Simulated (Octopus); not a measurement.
# A workflow on InHCl2 (SMILES [Cl][InH][Cl]), part 3 of 4

Octopus 16.4. Earlier steps stand in the parts before.

**4. Energy and forces at PBE (scalar, in the pseudopotentials, pseudodojo_pbe potentials, box margin 4 angstrom, extra states 0, grid spacing 0.17 angstrom, mix field default) (run 5)**

Contents of geometry.xyz:

```xyz
4

Cl    -1.821200     0.723900    -0.987525
In     0.135800     0.147300     0.100675
Cl     0.524100    -2.130900     0.024875
H      1.161300     1.259700     0.861975
```

The run is started by

```bash
$ OMP_NUM_THREADS=1 octopus > gs.log
```

Standard output:

```text
Version                : 16.4
************************** Calculation Mode **************************
Input: [CalculationMode = gs]
Input: [SpinComponents = unpolarized]
******************************* Space ********************************
Octopus will run in 3 dimension(s).
Octopus will treat the system as periodic in 0 dimension(s).
Input: [AllElectronType = no]
Input: [PseudopotentialSet = pseudodojo_pbe]
Reading Coordinates from geometry.xyz
****************************** Species *******************************
  Species 'Cl'
    type             : pseudopotential
    file format      : UPF2
    valence charge   : 7.0
    atomic number    :  17
    form on file     : kleinman-bylander
    lmax             : 2
    llocal           : -1
    projectors per l : 2
    total projectors : 6
    application form : kleinman-bylander
    orbitals         :  4
    bound orbitals   :  4
  Species 'In'
    type             : pseudopotential
    file format      : UPF2
    valence charge   : 13.0
    atomic number    :  49
    form on file     : kleinman-bylander
    lmax             : 2
    llocal           : -1
    projectors per l : 2
    total projectors : 6
    application form : kleinman-bylander
    orbitals         :  9
    bound orbitals   :  9
  Species 'H'
    type             : pseudopotential
    file format      : UPF2
    valence charge   : 1.0
    atomic number    :   1
    form on file     : kleinman-bylander
    lmax             : 1
    llocal           : -1
    projectors per l : 2
    total projectors : 4
    application form : kleinman-bylander
    orbitals         :  1
    bound orbitals   :  1
***************************** Symmetries *****************************
Symmetry elements : (sigma)
Symmetry group    : Cs
Input: [CurvMethod = curv_affine]
Input: [DerivativesStencil = stencil_star]
Input: [SmearingFunction = semiconducting]
Input: [SymmetrizeDensity = no]
******************************* States *******************************
Total electronic charge  =       28.000
Number of states         =       14
States block-size        =        4
************************** Parallelization ***************************
Info: Octopus will run in *serial*
******************************** Grid ********************************
Simulation Box:
  Type = minimum
  Radius  [A] =   4.000
Main mesh:
  Spacing [A] = ( 0.170, 0.170, 0.170)    volume/point [A^3] =      0.00491
  # inner mesh =     115843
  # total mesh =     183654
  Grid Cutoff [eV] =  1301.142306    Grid Cutoff [Ry] =    95.632204
Input: [StatesPack = yes]
Input: [StatesOrthogonalization = cholesky_serial]
Info: the XCFunctional has been selected to match the pseudopotentials
      used in the calculation.
**************************** Theory Level ****************************
Input: [TheoryLevel = kohn_sham]
Exchange-correlation:
  Exchange
    Perdew, Burke & Ernzerhof (GGA)
  Correlation
    Perdew, Burke & Ernzerhof (GGA)
****************************** Hartree *******************************
Input: [DressedOrbitals = no]
The chosen Poisson solver is 'interpolating scaling functions'
Input: [FilterPotentials = filter_TS]
Info: Pseudopotential for Cl
  Radii for localized parts:
    local part     =  1.2 A
    non-local part =  1.3 A
    orbitals       =  4.2 A
Info: Pseudopotential for In
  Radii for localized parts:
    local part     =  1.2 A
    non-local part =  1.6 A
    orbitals       =  7.1 A
Info: Pseudopotential for H
  Radii for localized parts:
    local part     =  1.0 A
    non-local part =  0.8 A
    orbitals       =  4.6 A
Input: [RelativisticCorrection = non_relativistic]
Input: [DFTULevel = dft_u_none]
Input: [MagneticConstrain = 0]
****************** Approximate memory requirements *******************
Mesh
  global  :       1.4 MiB
  local   :       5.6 MiB
  total   :       7.0 MiB
States
  real    :      19.6 MiB (par_kpoints + par_states + par_domains)
  complex :      39.2 MiB (par_kpoints + par_states + par_domains)
Info: Generating external potential
      done.
Input: [InteractionTiming = timing_exact]
Info: Octopus initialization completed.
Info: Starting calculation mode.
Info: Allocating ground state wave-functions
      Block       1 contains       4 states:       1 -       4
      Block       2 contains       4 states:       5 -       8
      Block       3 contains       4 states:       9 -      12
      Block       4 contains       2 states:      13 -      14
Info: Ground-state allocation done.
Info: Could not find 'restart/gs' directory for restart.
Info: No restart information will be read.
** Warning:
**   Unable to read wavefunctions.
**   Starting from scratch!
**************************** Eigensolver *****************************
Input: [Eigensolver = cg]
Input: [Preconditioner = pre_filter]
Input: [PreconditionerFilterFactor = 0.5000]
Input: [SubspaceDiagonalization = standard]
Input: [MixField = potential] (what to mix during SCF cycles)
Input: [MixingScheme = broyden]
Info: Mixing uses    4 steps and restarts after   20 steps.
Input: [LCAOStart = lcao_states]
Input: [LCAOScaleFactor = 1.000]
Input: [LCAOMaximumOrbitalRadius = 10.58 A]
Info: Double-precision storage for     4 extra orbitals will be allocated.
Info: Unnormalized total charge =     27.990283
Info: Renormalized total charge =     28.000000
Info: Setting up Hamiltonian.
Info: Performing initial LCAO calculation with     18 orbitals.
Info: Getting Hamiltonian matrix elements.
Eigenvalues [eV]
 #st  Spin   Eigenvalue      Occupation
   1   --   -21.854896       2.000000
   2   --   -21.851496       2.000000
   3   --   -19.361734       2.000000
   4   --   -18.982203       2.000000
   5   --   -18.930400       2.000000
   6   --   -18.883284       2.000000
   7   --   -18.801399       2.000000
   8   --   -11.527913       2.000000
   9   --    -9.792746       2.000000
  10   --    -9.689211       2.000000
  11   --    -9.283597       2.000000
  12   --    -9.077360       2.000000
  13   --    -8.989493       2.000000
  14   --    -8.797066       2.000000
Info: Ground-state restart information will be written to 'restart/gs'.
Info: SCF using real wavefunctions.
Info: Starting SCF iteration.
*********************** SCF CYCLE ITER #    1 ************************
 etot  = -2.71665903E+03 abs_ev   =  2.42E+00 rel_ev   =  5.85E-03
 ediff =        9.98E+01 abs_dens =  2.48E+00 rel_dens =  8.87E-02
Converged eigenvectors: 0
#  State  Eigenvalue [eV]  Occupation    Error
      1      -21.902834    2.000000   ( 2.3E-02)
      2      -21.899046    2.000000   ( 1.9E-02)
      3      -19.423214    2.000000   ( 1.9E-02)
      4      -18.993858    2.000000   ( 1.0E-02)
      5      -18.943131    2.000000   ( 1.1E-02)
      6      -18.907879    2.000000   ( 1.5E-02)
      7      -18.818169    2.000000   ( 1.4E-02)
      8      -11.816036    2.000000   ( 5.8E-02)
      9       -9.961370    2.000000   ( 3.7E-02)
     10       -9.942655    2.000000   ( 3.1E-02)
     11       -9.362354    2.000000   ( 2.6E-02)
     12       -9.121209    2.000000   ( 1.6E-02)
     13       -9.031739    2.000000   ( 1.7E-02)
     14       -8.909800    2.000000   ( 3.2E-02)
                                                                     ^
*********************** SCF CYCLE ITER #    2 ************************
 etot  = -2.73564341E+03 abs_ev   =  6.23E-01 rel_ev   =  1.50E-03
 ediff =        6.98E-01 abs_dens =  8.84E-01 rel_dens =  3.16E-02
Converged eigenvectors: 0
#  State  Eigenvalue [eV]  Occupation    Error
      1      -21.556601    2.000000   ( 3.5E-02)
      2      -21.393546    2.000000   ( 3.0E-02)
      3      -20.540242    2.000000   ( 7.3E-03)
      4      -20.257495    2.000000   ( 4.1E-03)
      5      -20.226444    2.000000   ( 3.9E-03)
      6      -19.751053    2.000000   ( 1.2E-02)
      7      -19.488366    2.000000   ( 1.2E-02)
      8      -11.792667    2.000000   ( 1.5E-02)
      9       -9.558914    2.000000   ( 2.0E-02)
     10       -9.356657    2.000000   ( 1.0E-02)
     11       -8.650497    2.000000   ( 1.1E-02)
     12       -8.329036    2.000000   ( 9.0E-03)
     13       -8.234575    2.000000   ( 9.5E-03)
     14       -8.208512    2.000000   ( 8.5E-03)
                                                                     ^
[eigenvalue tables of the cycles between left out]
*********************** SCF CYCLE ITER #    3 ************************
 etot  = -2.72783346E+03 abs_ev   =  5.80E+00 rel_ev   =  1.42E-02
 ediff =        2.87E-01 abs_dens =  3.00E-01 rel_dens =  1.07E-02
*********************** SCF CYCLE ITER #    4 ************************
 etot  = -2.71977420E+03 abs_ev   =  5.42E+00 rel_ev   =  1.34E-02
 ediff =        2.96E-01 abs_dens =  1.72E-01 rel_dens =  6.13E-03
*********************** SCF CYCLE ITER #    5 ************************
 etot  = -2.71785307E+03 abs_ev   =  1.30E+00 rel_ev   =  3.24E-03
 ediff =        7.06E-02 abs_dens =  4.52E-02 rel_dens =  1.62E-03
*********************** SCF CYCLE ITER #    6 ************************
 etot  = -2.71946406E+03 abs_ev   =  7.45E-01 rel_ev   =  1.85E-03
 ediff =        5.92E-02 abs_dens =  4.93E-02 rel_dens =  1.76E-03
*********************** SCF CYCLE ITER #    7 ************************
 etot  = -2.71868923E+03 abs_ev   =  5.00E-01 rel_ev   =  1.24E-03
 ediff =        2.85E-02 abs_dens =  1.65E-02 rel_dens =  5.91E-04
*********************** SCF CYCLE ITER #    8 ************************
 etot  = -2.71856350E+03 abs_ev   =  2.92E-02 rel_ev   =  7.26E-05
 ediff =        4.62E-03 abs_dens =  5.42E-03 rel_dens =  1.94E-04
*********************** SCF CYCLE ITER #    9 ************************
 etot  = -2.71877783E+03 abs_ev   =  1.13E-01 rel_ev   =  2.82E-04
 ediff =        7.88E-03 abs_dens =  5.48E-03 rel_dens =  1.96E-04
*********************** SCF CYCLE ITER #   10 ************************
 etot  = -2.71869370E+03 abs_ev   =  4.36E-02 rel_ev   =  1.08E-04
 ediff =        3.09E-03 abs_dens =  2.05E-03 rel_dens =  7.31E-05
*********************** SCF CYCLE ITER #   11 ************************
 etot  = -2.71868065E+03 abs_ev   =  1.92E-03 rel_ev   =  4.78E-06
 ediff =        4.79E-04 abs_dens =  7.04E-04 rel_dens =  2.51E-05
*********************** SCF CYCLE ITER #   12 ************************
 etot  = -2.71868390E+03 abs_ev   =  1.20E-03 rel_ev   =  2.98E-06
 ediff =        1.19E-04 abs_dens =  1.58E-04 rel_dens =  5.65E-06
*********************** SCF CYCLE ITER #   13 ************************
 etot  = -2.71868400E+03 abs_ev   =  2.78E-04 rel_ev   =  6.90E-07
 ediff =        3.77E-06 abs_dens =  9.63E-05 rel_dens =  3.44E-06
*********************** SCF CYCLE ITER #   14 ************************
 etot  = -2.71868483E+03 abs_ev   =  4.43E-04 rel_ev   =  1.10E-06
 ediff =        3.04E-05 abs_dens =  3.05E-05 rel_dens =  1.09E-06
*********************** SCF CYCLE ITER #   15 ************************
 etot  = -2.71868483E+03 abs_ev   =  9.31E-05 rel_ev   =  2.31E-07
 ediff =        2.20E-07 abs_dens =  2.08E-05 rel_dens =  7.42E-07
Converged eigenvectors: 0
#  State  Eigenvalue [eV]  Occupation    Error
      1      -21.076257    2.000000   ( 7.2E-07)
      2      -20.928909    2.000000   ( 7.8E-07)
      3      -20.304000    2.000000   ( 2.5E-07)
      4      -20.166814    2.000000   ( 4.5E-07)
      5      -20.154062    2.000000   ( 3.9E-07)
      6      -19.465845    2.000000   ( 6.9E-07)
      7      -19.056460    2.000000   ( 4.6E-07)
      8      -11.376716    2.000000   ( 5.8E-07)
      9       -8.915238    2.000000   ( 5.4E-07)
     10       -8.854962    2.000000   ( 4.8E-07)
     11       -8.072540    2.000000   ( 3.2E-07)
     12       -7.722679    2.000000   ( 1.0E-06)
     13       -7.576374    2.000000   ( 7.5E-07)
     14       -7.551002    2.000000   ( 1.8E-06)
                                                                     ^
*********************** SCF CYCLE ITER #   16 ************************
 etot  = -2.71868479E+03 abs_ev   =  3.72E-05 rel_ev   =  9.25E-08
 ediff =        1.63E-06 abs_dens =  2.86E-06 rel_dens =  1.02E-07
Converged eigenvectors: 1
#  State  Eigenvalue [eV]  Occupation    Error
      1      -21.076256    2.000000   ( 8.5E-08)
      2      -20.928907    2.000000   ( 1.2E-07)
      3      -20.304000    2.000000   ( 8.3E-08)
      4      -20.166815    2.000000   ( 3.0E-07)
      5      -20.154063    2.000000   ( 2.8E-07)
      6      -19.465844    2.000000   ( 4.4E-07)
      7      -19.056459    2.000000   ( 2.1E-07)
      8      -11.376715    2.000000   ( 5.9E-08)
      9       -8.915236    2.000000   ( 6.4E-08)
     10       -8.854959    2.000000   ( 2.4E-07)
     11       -8.072538    2.000000   ( 8.7E-08)
     12       -7.722676    2.000000   ( 2.2E-07)
     13       -7.576371    2.000000   ( 4.2E-07)
     14       -7.550999    2.000000   ( 1.2E-07)
                                                                     ^
Info: SCF converged in   16 iterations
** Warning:
**   Some of the states are not fully converged!
Info: Number of matrix-vector products:       3047
Octopus emitted 2 warnings.
```

Run time: 23 s. Hardware: 1 thread of Intel Xeon Platinum 8488C (Sapphire Rapids), shared host; peak memory 0.15 GiB.

Runs 6 to 7 aren't shown in full; the table further down has their settings and results.

[end of part 3 of 4]
